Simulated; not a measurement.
**InNH3Cl (SMILES [NH2][InH][Cl]) at CCSD/def2-SVPD (core potential)**

Aim: the vertical singlet–triplet gap of InNH3Cl at CCSD/def2-SVPD (core potential), from 2 runs. 

Program for the calculation: unnamed code.

22 further runs of the same task are left out: 22 set aside as unsound or not needed.

**1. The structure to begin with**

InNH3Cl: 6 atoms, total charge 0, spin state singlet. As SMILES, `[NH2][InH][Cl]`. The coordinates come from a PBE0-D4/def2-TZVP relaxation.

Bond lengths: N1–In2 1.995 Å, In2–Cl3 2.339 Å, N1–H4 1.007 Å, N1–H5 1.008 Å, In2–H6 1.693 Å. Angles: N1–In2–Cl3 109.2°, N1–In2–H6 131.5°, Cl3–In2–H6 119.1°, In2–N1–H4 121.6°, In2–N1–H5 118.5°, H4–N1–H5 111.0°.

**2. The energy at CCSD/def2-SVPD (core potential)**

job.yaml reads:

```yaml
crystal:
  periodic: [false, false, false]
  atoms:
    - {symbol: N, position_ang: [-1.020800, 0.188100, -0.504100]}
    - {symbol: In, position_ang: [0.792100, 0.148600, 0.327900]}
    - {symbol: Cl, position_ang: [0.990800, -1.771000, 1.649200]}
    - {symbol: H, position_ang: [-1.219400, 0.761400, -1.308200]}
    - {symbol: H, position_ang: [-1.558200, -0.664500, -0.526800]}
    - {symbol: H, position_ang: [2.057500, 1.273400, 0.315800]}
basis:
  gaussian:
    orbitals: def2-SVPD
total_charge: 0
correlation:
  method: ccsd
  frozen_orbitals: {Cl: 5, H: 0, In: 4, "N": 1}
accuracy: high
scf:
  omitted_lower_state_checks: [cluster_reference, increment]
```

Started as:

```console
dft run job.yaml --threads 1 --pin off --max-ram 3480MiB --events-out events.jsonl --progress --plain --runs-dir runs
```

What it wrote:

```text
Warning: RAYON_NUM_THREADS=1 ignored (pool sized by the plan → 1); use --threads N
Functional definition: HF
  name "HF"
  exchange = exact_x
  correlation = 0
these checks for a lower state are left out or cut short: cluster_reference, increment
2197 factors; integrals over basis functions are off by at most 3.8e-9 eV
mean field evaluation 1: about -19174.9697 eV, gradient 3.5e1 eV
mean field evaluation 2: about -19175.0454 eV, gradient 3.5e1 eV
mean field evaluation 4: about -19177.9666 eV, gradient 2.5e0 eV
mean field evaluation 8: about -19177.9983 eV, gradient 1.3e-1 eV
mean field evaluation 16: about -19177.9984 eV, gradient 2.2e-8 eV
mean field -19177.99839869 eV, -704.7784418378 hartree, gradient 2.2e-8 eV, S^2 0.000000; 0 other end points of the search recorded, 0 dependent functions left out
10 core orbitals not correlated: weight in the atoms' cores, before any rotation towards them, 1.000 or more for the frozen orbitals, at most 0.000 for the correlated occupied ones
reference -19177.99839869 eV, -704.7784418378 hartree; 14, 14 occupied and 79, 79 virtual orbitals, 2197 factors
second order -11.66268472 eV of doubles, -0.00000000 eV of singles
cycle   1  -12.11627343 eV  change   -4.5e-1 eV  update   8.6e-2
cycle   2  -12.41550850 eV  change   -3.0e-1 eV  update   2.6e-2
cycle   3  -12.49158258 eV  change   -7.6e-2 eV  update   1.5e-2
cycle   4  -12.48978446 eV  change    1.8e-3 eV  update   4.4e-3
cycle   5  -12.48795735 eV  change    1.8e-3 eV  update   2.2e-3
cycle   6  -12.48825644 eV  change   -3.0e-4 eV  update   8.0e-4
cycle   7  -12.48817335 eV  change    8.3e-5 eV  update   3.1e-4
cycle   8  -12.48817019 eV  change    3.2e-6 eV  update   9.5e-5
cycle   9  -12.48818561 eV  change   -1.5e-5 eV  update   2.9e-5
cycle  10  -12.48817706 eV  change    8.5e-6 eV  update   1.1e-5
cycle  11  -12.48817842 eV  change   -1.4e-6 eV  update   3.9e-6
cycle  12  -12.48818130 eV  change   -2.9e-6 eV  update   1.5e-6
cycle  13  -12.48818235 eV  change   -1.0e-6 eV  update   6.3e-7
cycle  14  -12.48818289 eV  change   -5.3e-7 eV  update   2.5e-7
cycle  15  -12.48818294 eV  change   -5.6e-8 eV  update   1.1e-7
cycle  16  -12.48818288 eV  change    6.4e-8 eV  update   5.8e-8
cycle  17  -12.48818285 eV  change    2.8e-8 eV  update   3.3e-8
cycle  18  -12.48818285 eV  change   -1.1e-9 eV  update   2.4e-8
cycle  19  -12.48818271 eV  change    1.4e-7 eV  update   1.2e-7
cycle  20  -12.48818271 eV  change   7.3e-11 eV  update   2.8e-8
cycle  21  -12.48818270 eV  change    1.6e-8 eV  update   9.0e-9
cycle  22  -12.48818270 eV  change    2.0e-9 eV  update   3.7e-9
cycle  23  -12.48818269 eV  change   5.5e-10 eV  update   1.3e-9
Total energy: -19190.48658139 eV, -705.2373740870 hartree
Checks for a lower state left out: cluster_reference, increment
```

Wall time 29 s (1 thread of Intel Xeon Platinum 8259CL at 2.50GHz (Skylake/Cascade Lake), shared host); peak memory 0.78 GiB.

**3. The triplet at the same level**

job.yaml reads:

```yaml
basis:
  gaussian: {orbitals: def2-SVPD}
crystal:
  periodic: [false, false, false]
  atoms:
    - {symbol: "N", position_ang: [-1.020800, 0.188100, -0.504100]}
    - {symbol: In, position_ang: [0.792100, 0.148600, 0.327900]}
    - {symbol: Cl, position_ang: [0.990800, -1.771000, 1.649200]}
    - {symbol: H, position_ang: [-1.219400, 0.761400, -1.308200]}
    - {symbol: H, position_ang: [-1.558200, -0.664500, -0.526800]}
    - {symbol: H, position_ang: [2.057500, 1.273400, 0.315800]}
scf: {omitted_lower_state_checks: [cluster_reference, increment]}
accuracy: high
correlation: {method: ccsd, frozen_orbitals: {Cl: 5, H: 0, In: 4, "N": 1}}
magnetization: {spin_polarized: true, initial_magnetization: 2}
```

Started as:

```console
dft run job.yaml --threads 1 --pin off --max-ram 3480MiB --events-out events.jsonl --progress --plain --runs-dir runs
```

What it wrote:

```text
Warning: RAYON_NUM_THREADS=1 ignored (pool sized by the plan → 1); use --threads N
[... 4 set-up lines as earlier in the session ...]
these checks for a lower state are left out or cut short: cluster_reference, increment
2197 factors; integrals over basis functions are off by at most 3.8e-9 eV
mean field evaluation 1: about -19171.1127 eV, gradient 1.5e1 eV
mean field evaluation 2: about -19171.2062 eV, gradient 1.5e1 eV
mean field evaluation 4: about -19173.4438 eV, gradient 2.7e0 eV
mean field evaluation 8: about -19173.9504 eV, gradient 8.7e-1 eV
mean field evaluation 16: about -19174.1375 eV, gradient 2.6e-3 eV
mean field evaluation 32: about -19173.9842 eV, gradient 8.0e-1 eV
mean field evaluation 64: about -19170.8169 eV, gradient 3.1e0 eV
mean field evaluation 96: about -19174.1359 eV, gradient 1.8e-1 eV
mean field evaluation 128: about -19174.1375 eV, gradient 1.5e-7 eV
mean field -19174.13752458 eV, -704.6365573312 hartree, gradient 2.6e-8 eV, S^2 2.014067; 8 other end points of the search recorded, 0 dependent functions left out
10 core orbitals not correlated: weight in the atoms' cores, before any rotation towards them, 1.000 or more for the frozen orbitals, at most 0.000 for the correlated occupied ones
reference -19174.13752458 eV, -704.6365573312 hartree; 15, 13 occupied and 78, 80 virtual orbitals, 2197 factors
second order -10.41662191 eV of doubles, -0.00000000 eV of singles
cycle   1  -11.16661533 eV  change   -7.5e-1 eV  update   8.0e-2
cycle   2  -11.48084148 eV  change   -3.1e-1 eV  update   2.9e-2
cycle   3  -11.54428382 eV  change   -6.3e-2 eV  update   1.7e-2
cycle   4  -11.54571737 eV  change   -1.4e-3 eV  update   7.9e-3
cycle   5  -11.54383774 eV  change    1.9e-3 eV  update   5.5e-3
cycle   6  -11.54603164 eV  change   -2.2e-3 eV  update   3.2e-3
cycle   7  -11.54686654 eV  change   -8.3e-4 eV  update   2.1e-3
cycle   8  -11.54696150 eV  change   -9.5e-5 eV  update   1.2e-3
cycle   9  -11.54703983 eV  change   -7.8e-5 eV  update   6.5e-4
cycle  10  -11.54694642 eV  change    9.3e-5 eV  update   4.1e-4
cycle  11  -11.54701905 eV  change   -7.3e-5 eV  update   3.2e-4
cycle  12  -11.54715698 eV  change   -1.4e-4 eV  update   2.5e-4
cycle  13  -11.54719410 eV  change   -3.7e-5 eV  update   2.0e-4
cycle  14  -11.54722206 eV  change   -2.8e-5 eV  update   1.5e-4
cycle  15  -11.54714358 eV  change    7.8e-5 eV  update   1.2e-4
cycle  16  -11.54714244 eV  change    1.1e-6 eV  update   7.8e-5
cycle  17  -11.54714558 eV  change   -3.1e-6 eV  update   5.6e-5
cycle  18  -11.54715187 eV  change   -6.3e-6 eV  update   3.5e-5
cycle  19  -11.54715031 eV  change    1.6e-6 eV  update   2.1e-5
cycle  20  -11.54714434 eV  change    6.0e-6 eV  update   1.2e-5
cycle  21  -11.54714263 eV  change    1.7e-6 eV  update   6.1e-6
cycle  22  -11.54714328 eV  change   -6.5e-7 eV  update   3.8e-6
cycle  23  -11.54714448 eV  change   -1.2e-6 eV  update   2.1e-6
cycle  24  -11.54714504 eV  change   -5.6e-7 eV  update   1.2e-6
cycle  25  -11.54714497 eV  change    6.9e-8 eV  update   7.3e-7
cycle  26  -11.54714491 eV  change    6.5e-8 eV  update   4.5e-7
cycle  27  -11.54714495 eV  change   -4.4e-8 eV  update   2.8e-7
cycle  28  -11.54714500 eV  change   -4.5e-8 eV  update   1.8e-7
cycle  29  -11.54714507 eV  change   -7.1e-8 eV  update   1.3e-7
cycle  30  -11.54714510 eV  change   -3.3e-8 eV  update   9.7e-8
cycle  31  -11.54714512 eV  change   -1.6e-8 eV  update   7.7e-8
cycle  32  -11.54714510 eV  change    1.2e-8 eV  update   6.0e-8
cycle  33  -11.54714509 eV  change    1.2e-8 eV  update   4.7e-8
cycle  34  -11.54714508 eV  change    1.3e-8 eV  update   3.6e-8
cycle  35  -11.54714506 eV  change    1.4e-8 eV  update   2.9e-8
cycle  36  -11.54714507 eV  change   -4.6e-9 eV  update   1.0e-7
cycle  37  -11.54714506 eV  change    7.2e-9 eV  update   2.6e-8
cycle  38  -11.54714506 eV  change   -1.7e-9 eV  update   1.1e-8
cycle  39  -11.54714507 eV  change   -1.2e-9 eV  update   6.3e-9
cycle  40  -11.54714507 eV  change   1.7e-11 eV  update   3.7e-9
cycle  41  -11.54714506 eV  change   4.7e-10 eV  update   2.3e-9
Total energy: -19185.68466965 eV, -705.0609070854 hartree
Checks for a lower state left out: cluster_reference, increment
```

Run time: 2.4 min. Hardware: 1 thread of Intel Xeon Platinum 8259CL at 2.50GHz (Skylake/Cascade Lake), shared host; peak memory 1.6 GiB.

**4. Summary of results**

At CCSD/def2-SVPD (core potential), 10 core orbitals frozen:

| quantity | value |
| --- | --- |
| singlet: total energy | -705.23737 Eh |
| singlet: correlation energy (10 core orbitals frozen) | -458.9 mEh |
| singlet: T1 diagnostic | 0.012 |
| triplet: total energy | -705.06091 Eh |
| triplet: correlation energy (10 core orbitals frozen) | -424.3 mEh |
| triplet: ⟨S²⟩ of the reference determinant | 2.014 |
| triplet: T1 diagnostic | 0.016 |
| vertical energy of the triplet above the singlet | 4.802 eV |

At this shape the triplet lies 4.80 eV (111 kcal/mol) above the singlet.
